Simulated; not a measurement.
# Sn2TeS (ordered alloy on rocksalt lattice): optics runs under varied settings

Aim: run 1 optics input for Sn2TeS (ordered alloy on rocksalt lattice) as typed, and read from each log whether it ends well.

Method: plane waves, PAW; settings as the input shows.

2 further runs of the same task are left out: 2 that didn't finish.

### Step 1. The system as given

It takes space group P4/mmm (No. 123, tetragonal). The conventional cell has a = 4.322 Å, b = 4.322 Å, c = 6.150 Å, α = 90.00°, β = 90.00°, γ = 90.00°. S (site symmetry 4/mmm) is surrounded by 6 Sn at 3.06 to 3.07 Å. Sn (site symmetry 4/mmm) is surrounded by 4 Te at 3.06 Å and 2 S at 3.07 Å. Te (site symmetry 4/mmm) has 6 Sn at 3.06 to 3.07 Å as nearest neighbours. Sn (site symmetry 4/mmm) has 4 S at 3.06 Å and 2 Te at 3.07 Å as nearest neighbours.

As a file:

```cif
data_structure
_symmetry_space_group_name_H-M 'P 1'
_symmetry_Int_Tables_number 1
_cell_length_a 4.3218
_cell_length_b 4.3218
_cell_length_c 6.1500
_cell_angle_alpha 90.000
_cell_angle_beta 90.000
_cell_angle_gamma 90.000
_cell_volume 114.87
loop_
_atom_site_label
_atom_site_type_symbol
_atom_site_fract_x
_atom_site_fract_y
_atom_site_fract_z
_atom_site_occupancy
S1 S 0.00000 0.00000 0.00000 1
Sn1 Sn 0.00000 0.00000 0.50000 1
Te1 Te 0.50000 0.50000 0.50000 1
Sn2 Sn 0.50000 0.50000 0.00000 1
```

Cell and atoms come from an earlier r2SCAN relaxation. No run includes spin-orbit coupling, which matters for Sn, Te.

For scale, an earlier run with the standard settings (PBE, 6×6×4, gaussian width 0.1 eV, scissors 0 eV) gave tallest peak of ε₂: 51.7 at 1.75 eV.

### Step 2. Try 1

Contents of input.yaml:

```yaml
crystal:
  lattice:
    - [4.3218307399, 0.0, 0.0]
    - [0.0, 4.3218307399, 0.0]
    - [0.0, 0.0, 6.1499981106]
  atoms:
    - { symbol: S, position: [0.0, 0.0, 0.0] }
    - { symbol: Sn, position: [0.0, 0.0, 0.5] }
    - { symbol: Te, position: [0.5, 0.5, 0.5] }
    - { symbol: Sn, position: [0.5, 0.5, 0.0] }
kpoints:
  mp_grid: { grid: [4, 4, 2] }
hamiltonian:
  xc: r2scan
scf:
  occupations: { method: fermi_dirac, width: 0.02 }
output:
  optics:
    e_range: [12, 0]
    de: 0.1
    sigma: 0.15
    scissors: 0
    scheme: fermi_dirac
    drude_damping: 0.2
    bands: auto
```

Command:

```
> dft run input.yaml --threads 4 --pin off --max-ram 3686MiB --backend cpu --events-out ev --progress --plain --runs-dir out
```

Log:

```text
Error: invalid value for `output.optics.e_range`: [12, 0] eV must be finite with min < max
```

Wall time 0.13 s (4 threads of Arm Neoverse V1, shared host); peak memory 0.097 GiB.

Diagnosis: The program refused the input. The photon range runs backwards. To mend it, put the lower energy first.

### Step 3. How the runs ended

```tsv
try	settings	ended	fault	time
1	r2SCAN, 4×4×2, fermi-dirac width 0.15 eV, scissors 0 eV	refused	the photon range runs backwards	0.13 s
```

**Reading.** 1 refused. No run passed without a fault or warning, so no result is quoted.
